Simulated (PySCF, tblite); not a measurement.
# C4H6F2SSe− (doublet): geometry, infrared bands and EPR parameters

Aim: predict the infrared bands and EPR parameters of C4H6F2SSe− (doublet) (`C[C]([S-])[C@@H]([SeH])C(F)F`).

Computed with tblite 0.8.0 and PySCF 2.14.0, with density-fitted response routines of our own, on a single molecule in the gas phase. Atoms count from 0, in the outputs and in this text.

## 1. The molecule as given

14 atoms, charge -1, multiplicity 2; geometry from: force field or distance geometry start.

Bonds of the start (Å): C0–C1 1.52, C1–S2 1.79, C1–C3 1.55, C3–Se4 1.98, C3–C5 1.52, C5–F6 1.39, C5–F7 1.38, C0–H8 1.11, C0–H9 1.11, C0–H10 1.11, C3–H11 1.11, Se4–H12 1.53, C5–H13 1.11.

## 2. Relaxing the molecule with GFN2-xTB

Job settings and geometry (Å):

```
{"job": {"kind": "relax", "xc": "GFN2-xTB", "basis": "xTB"}, "charge": -1, "multiplicity": 2}
C     -2.054400    -0.299700    -0.270300
C     -0.647300     0.046400    -0.727700
S     -0.027500    -1.187500    -1.869500
C      0.314800     0.309000     0.456500
Se     0.651200    -1.315300     1.538600
C      1.629400     0.925300    -0.006100
F      2.416700     1.252900     1.087400
F      1.388900     2.083700    -0.721900
H     -2.724500    -0.360600    -1.154100
H     -2.090700    -1.270800     0.269800
H     -2.454200     0.496500     0.399500
H     -0.174400     1.032800     1.145000
H      1.568200    -1.929000     0.477600
H      2.203000     0.216000    -0.647000
```

Launch:

```bash
$ OMP_NUM_THREADS=1 python probes_run.py task.json out
```

This one command runs all jobs of the session in turn.

Standard output:

```text
step      E/eV     max force
  0    -753.55687    2.816
  1    -753.86883    2.014
  2    -754.24401    1.613
  3    -754.34828    1.490
  4    -754.54055    1.117
  5    -754.63275    1.179
  6    -754.72153    0.632
  7    -754.75744    0.391
  8    -754.78579    0.451
  9    -754.80208    0.377
 10    -754.81020    0.170
 11    -754.81292    0.164
 12    -754.81604    0.155
 13    -754.82003    0.194
 14    -754.82400    0.175
 15    -754.82791    0.158
 16    -754.83261    0.199
 17    -754.83839    0.294
 18    -754.84395    0.247
 19    -754.84751    0.126
 20    -754.84966    0.119
 21    -754.85200    0.195
 22    -754.85463    0.230
 23    -754.85676    0.161
 24    -754.85811    0.095
 25    -754.85920    0.093
 26    -754.86049    0.123
 27    -754.86197    0.129
 28    -754.86323    0.082
 29    -754.86408    0.068
 30    -754.86482    0.093
 31    -754.86580    0.129
 32    -754.86687    0.132
 33    -754.86776    0.093
 34    -754.86848    0.062
 35    -754.86925    0.073
 36    -754.87034    0.103
 37    -754.87144    0.093
 38    -754.87229    0.055
 39    -754.87293    0.055
 40    -754.87357    0.062
 41    -754.87412    0.058
 42    -754.87445    0.054
 43    -754.87463    0.046
 44    -754.87481    0.040
 45    -754.87512    0.046
 46    -754.87546    0.049
 47    -754.87573    0.036
 48    -754.87593    0.034
 49    -754.87615    0.036
 50    -754.87645    0.046
 51    -754.87681    0.049
 52    -754.87718    0.045
 53    -754.87759    0.056
 54    -754.87817    0.073
 55    -754.87893    0.071
 56    -754.87968    0.057
 57    -754.88019    0.055
 58    -754.88050    0.042
 59    -754.88073    0.035
 60    -754.88094    0.029
 61    -754.88108    0.033
 62    -754.88117    0.028
 63    -754.88125    0.029
 64    -754.88135    0.030
 65    -754.88143    0.018
 66    -754.88148    0.017
 67    -754.88151    0.015
 68    -754.88155    0.017
 69    -754.88162    0.022
 70    -754.88172    0.024
 71    -754.88181    0.022
 72    -754.88190    0.022
 73    -754.88200    0.024
 74    -754.88213    0.027
 75    -754.88227    0.026
 76    -754.88237    0.021
 77    -754.88245    0.020
 78    -754.88250    0.020
 79    -754.88254    0.018
 80    -754.88258    0.015
 81    -754.88261    0.014
 82    -754.88263    0.013
 83    -754.88265    0.012
 84    -754.88266    0.009
```

Relaxation path: (not every step is listed)

| step | energy from step 0 (eV) | largest force (eV/Å) |
| --- | --- | --- |
| 0 | 0.0000 | 2.8160 |
| 1 | -0.3120 | 2.0142 |
| 2 | -0.6871 | 1.6127 |
| 3 | -0.7914 | 1.4900 |
| 4 | -0.9837 | 1.1172 |
| 5 | -1.0759 | 1.1788 |
| 6 | -1.1647 | 0.6317 |
| 7 | -1.2006 | 0.3911 |
| 8 | -1.2289 | 0.4511 |
| 15 | -1.2710 | 0.1579 |
| 22 | -1.2978 | 0.2296 |
| 29 | -1.3072 | 0.0682 |
| 36 | -1.3135 | 0.1034 |
| 43 | -1.3178 | 0.0463 |
| 50 | -1.3196 | 0.0456 |
| 57 | -1.3233 | 0.0548 |
| 64 | -1.3245 | 0.0303 |
| 71 | -1.3249 | 0.0220 |
| 78 | -1.3256 | 0.0198 |
| 79 | -1.3257 | 0.0181 |
| 80 | -1.3257 | 0.0149 |
| 81 | -1.3257 | 0.0136 |
| 82 | -1.3258 | 0.0132 |
| 83 | -1.3258 | 0.0121 |
| 84 | -1.3258 | 0.0090 |

Distances of close pairs at the start and the end, largest changes first:

```
   bond  before (Å)  after (Å)  change (Å)
 C3–Se4       1.981      2.781      +0.801
  C1–C3       1.548      1.368      -0.180
Se4–H12       1.531      1.417      -0.113
  C1–S2       1.792      1.694      -0.097
  C3–C5       1.524      1.485      -0.038
 C3–H11       1.112      1.080      -0.032
  C5–F6       1.387      1.355      -0.032
 C0–H10       1.115      1.089      -0.026
```

The next job starts from the end point, and lists it.

## 3. Harmonic vibrations with GFN2-xTB

Job settings and geometry (Å):

```
{"job": {"kind": "ir", "xc": "GFN2-xTB", "basis": "xTB"}, "charge": -1, "multiplicity": 2}
C     -1.985922    -0.394142    -0.235666
C     -0.575471    -0.063590    -0.621583
S     -0.019600    -0.601894    -2.128909
C      0.233277     0.582598     0.272836
Se     0.969037    -1.579693     1.859509
C      1.610196     1.012170    -0.081782
F      2.333297     1.373491     1.005769
F      1.594514     2.154020    -0.859864
H     -2.584406    -0.595513    -1.121054
H     -1.974795    -1.290013     0.387766
H     -2.435473     0.413069     0.340752
H     -0.186048     1.040365     1.156754
H      0.849522    -2.304229     0.647202
H      2.171195     0.252888    -0.643895
```

Standard output:

```text
mode    cm-1     km/mol
  1      44.2      1.56
  2      50.4      1.74
  3      56.5      1.23
  4      63.5      2.84
  5      95.2      6.80
  6     118.1      2.08
  7     141.7     18.57
  8     160.4     19.36
  9     293.5      0.50
 10     346.9     17.29
 11     368.9      1.32
 12     420.7     20.08
 13     458.7      2.09
 14     527.7     17.16
 15     556.5     10.99
 16     725.9     16.49
 17     766.1     19.34
 18     926.8    113.85
 19     996.2      3.03
 20    1009.1      3.91
 21    1033.6     72.65
 22    1126.0     56.73
 23    1130.1     36.38
 24    1218.4      4.65
 25    1243.0     12.43
 26    1289.7     20.69
 27    1386.4      8.42
 28    1470.2     12.23
 29    1472.8      3.49
 30    1489.4     18.74
 31    2183.0   1164.89
 32    2909.3     24.98
 33    2981.3     11.36
 34    3005.7     27.74
 35    3034.2     19.88
 36    3074.2      9.65
```

Which atoms move in the most intense modes:

```csv
cm⁻¹,km/mol,atoms
927,113.8,"C5 64 %, F7 28 %"
1034,72.7,"C5 36 %, F6 23 %"
1126,56.7,"C5 29 %, C3 22 %, H13 19 %, C1 10 %"
1130,36.4,"C1 33 %, H11 24 %, C5 13 %, C0 10 %"
1290,20.7,"H13 47 %, C5 20 %, H11 15 %, C1 13 %"
2183,1164.9,H12 99 %
2909,25.0,H13 93 %
3006,27.7,H10 90 %
```

The optimised geometry no longer has the bonds of the starting formula, so what follows describes that rearranged structure.

## 4. g tensor and hyperfine couplings: B3LYP/def2-TZVP-core+pcH-1

Settings changed since step 3:

```diff
@@ -1,2 +1,2 @@
-{"job": {"kind": "ir", "xc": "GFN2-xTB", "basis": "xTB"}, "charge": -1, "multiplicity": 2}
+{"job": {"kind": "epr", "basis": "pcH-1"}, "charge": -1, "multiplicity": 2}
 C     -1.985922    -0.394142    -0.235666
```

Method: UKS B3LYP, def2-TZVP-core on Se, pcH-1 on C F H S, non-relativistic, mean-field spin-orbit, GIAO.

Standard output:

```text
UKS, coarse grid
  cycle   1  E = -3155.43434676  |g| = 1.53e+00
  cycle   2  E = -3155.34704121  |g| = 9.23e-01
  cycle   3  E = -3155.47105725  |g| = 5.62e-01
  cycle   4  E = -3155.57186882  |g| = 1.21e-01
  cycle   5  E = -3155.57894657  |g| = 5.34e-02
  cycle   6  E = -3155.58045713  |g| = 9.45e-03
  cycle   7  E = -3155.58048780  |g| = 4.24e-03
  cycle   8  E = -3155.58049737  |g| = 1.43e-03
  cycle   9  E = -3155.58050001  |g| = 7.12e-04
UKS, final grid
  cycle   1  E = -3155.58061243  |g| = 8.24e-04
  cycle   2  E = -3155.58061186  |g| = 1.40e-03
  cycle   3  E = -3155.58061283  |g| = 1.41e-04
  cycle   4  E = -3155.58061284  |g| = 7.10e-05
  cycle   5  E = -3155.58061285  |g| = 5.74e-05
  cycle   6  E = -3155.58061286  |g| = 1.15e-05
E = -3155.58061286 Eh   <S^2> = 0.7557 (exact 0.7500)
g shifts (ppm)      1          2          3
  rmc          -228       -228       -228
  gc            -22         66         82
  oz_so         -72      47519     191269
  total        -320      47358     191126
hyperfine (MHz)  atom isotope    a_iso     a_fc   dipolar eigenvalues
    0   13C      -2.47      -2.50     -0.55     -0.21      0.75
    1   13C      -4.33      -4.66     -7.38     -5.31     12.69
    2   33S       6.71       5.47    -24.15    -23.97     48.12
    3   13C      46.86      47.42    -21.14    -20.22     41.36
    4  77Se     136.41     100.38   -227.29   -224.95    452.25
    5   13C      -9.95      -9.97     -1.05     -0.15      1.20
    6   19F      -5.30      -5.81     -2.52     -2.09      4.61
    7   19F      40.18      39.75    -14.44    -12.55     26.99
    8    1H       0.60       0.57     -1.25     -0.76      2.01
    9    1H       4.54       4.47     -1.89     -0.68      2.56
   10    1H       0.58       0.57     -1.63     -1.14      2.77
   11    1H      -5.90      -5.78    -10.56     -2.80     13.36
   12    1H     -17.01     -19.01    -10.66      3.17      7.50
   13    1H       1.26       1.23     -2.19     -0.63      2.81
```

It took 3.8 min on 1 thread of Arm Neoverse V2, shared host; peak memory 1.5 GiB.

Principal g values 2.00200, 2.04968, 2.19345; g(iso) = 2.08171, against 2.00232 for a free electron.

Hyperfine couplings, nucleus by nucleus at this fixed geometry (no averaging over rotations):

```csv
nuclei,isotope,a(iso) (MHz),"a(iso) (G, at g = 2.0023)",largest dipolar term (MHz)
Se4,77Se,136.4,48.7,452.2
C3,13C,46.9,16.7,41.4
F7,19F,40.2,14.3,27.0
H12,1H,-17.0,-6.1,-10.7
C5,13C,-10.0,-3.6,1.2
S2,33S,6.7,2.4,48.1
H11,1H,-5.9,-2.1,13.4
F6,19F,-5.3,-1.9,4.6
H9,1H,4.5,1.6,2.6
C1,13C,-4.3,-1.5,12.7
C0,13C,-2.5,-0.9,0.8
H13,1H,1.3,0.4,2.8
H8,1H,0.6,0.2,2.0
H10,1H,0.6,0.2,2.8
```

Mulliken spin populations:

C0 0.00; C1 0.02; S2 0.28; C3 0.19; Se4 0.53; C5 -0.01; F6 0.00; F7 0.00; H8 0.00; H9 0.01; H10 0.00; H11 -0.01; H12 -0.01; H13 0.00

The fields below are evaluated on a grid from the run's orbitals.

ELF in a plane through or near 6 of the atoms.

Ten even steps from ' ' (0.00) to '@' (1.00):
```
                        ....                            
                ..--====++====--..                      
              ..==****####****++==..                    
              ==##%%%%%%########**==::                  
            ::**%%%%%%::==::==##**++::                  
            ..++%%@@%%::**==::##**--..                  
                ++%%%%==::::++**==      ....            
                  ..==**++==--::    ++@@@@@@++          
        ::++**==..    ::====--..  ==@@@@@@@@**          
      ..==####**==--**##++##%%++==**##%%%%++::          
      ..==******--::##@@..==%%++##**::--++==--..        
              ::==::**##++%%%%**####++==%%%%##--        
          ..==####**--  ::++**++--::::==**##**::        
        ..==##%%**%%##..  ..::::..      ......          
          ::==######**..                                
              ..::::..                                  
                                                        
                                                        
                                                        
                                                        
```
The map spans 10.7 Å across and 10.3 Å up, centred on the molecule. Atoms in the plane (x, y in Å): C0 (2.0, -0.3), C3 (-0.5, -0.2), Se4 (-0.5, 2.6), C5 (-1.9, -0.4), F7 (-2.2, -1.8), H9 (2.3, 0.7).

log10 of the density (e/Å³) in the same plane.

Ten even steps from ' ' (-4.0) to '@' (1.9):
```
                ..::::::::::::::....                    
            ..::::------==------::::..                  
          ....::--==============--::::..                
          ..::--==++++******++++==----::..              
        ..::::--==++**##%%##****++==--::..              
        ..::::--==++**##@@%%##**++==----::....          
        ..::::--==++****####**++====------::::..        
      ..::--========++++++++++++====++++++==--::..      
      ::==++++++++++++++++++++++==++**##**++==--::      
    ..--++****##********************####**++==--::..    
    ..--==****##################**####%%**++++--::..    
      ::====++****##******************##**++++==::..    
      ..--==++######**++++++++++++++++++++++==--::..    
      ..--++**##%%##**++==========----====----::..      
        ::==++**##**++==----------::::::::::::..        
        ..----========--....................            
            ..::::::..                                  
                                                        
                                                        
                                                        
```
The map spans 10.7 Å across and 10.3 Å up, centred on the molecule. Atoms in the plane (x, y in Å): C0 (2.0, -0.3), C3 (-0.5, -0.2), Se4 (-0.5, 2.6), C5 (-1.9, -0.4), F7 (-2.2, -1.8), H9 (2.3, 0.7).

On the surface of density 0.002 e/bohr³ the electrostatic potential runs from -4.91 V near F6 to -2.46 V near H10.

The spin density lies nearest to Se4 42 %; S2 24 %; C3 16 %; C1 7 %.

## 5. Summary of results

```
                                 quantity                   value
strongest single infrared mode (GFN2-xTB)  2183 cm⁻¹, 1165 km/mol
             zero-point energy (GFN2-xTB)           54.6 kcal/mol
                           g(iso) (B3LYP)                 2.08171
                                     ⟨S²⟩      0.756 (exact 0.75)
                           largest a(iso)  77Se on Se4, 136.4 MHz
```

**Reading.** Over 84 steps the energy fell by 1.326 eV; of the close pairs, C3–Se4 changed most, 1.981 to 2.781 Å. The frame itself reshapes: C3···Se4 goes from 1.98 to 2.78 Å. No mode is imaginary among the 36: a minimum at this level. The strongest single mode, at 2183 cm⁻¹, moves mainly H12. Unscaled tight-binding wavenumbers are off by several per cent, some by more. Its intensities can rank the bands wrongly. The structure rearranged or came apart on optimisation; the results belong to the end geometry, not to the formula as drawn. The largest share of the spin, 0.53 e, sits on Se4. The isotropic g lies 79.4 ppt above the free-electron value. The hyperfine terms hold no scalar relativity, which the heavier nuclei need. These values are for one conformer; the search (at its own cheap level) found 2 more, at 0.11, 4.99 kcal/mol, and measured spectra average over such forms.
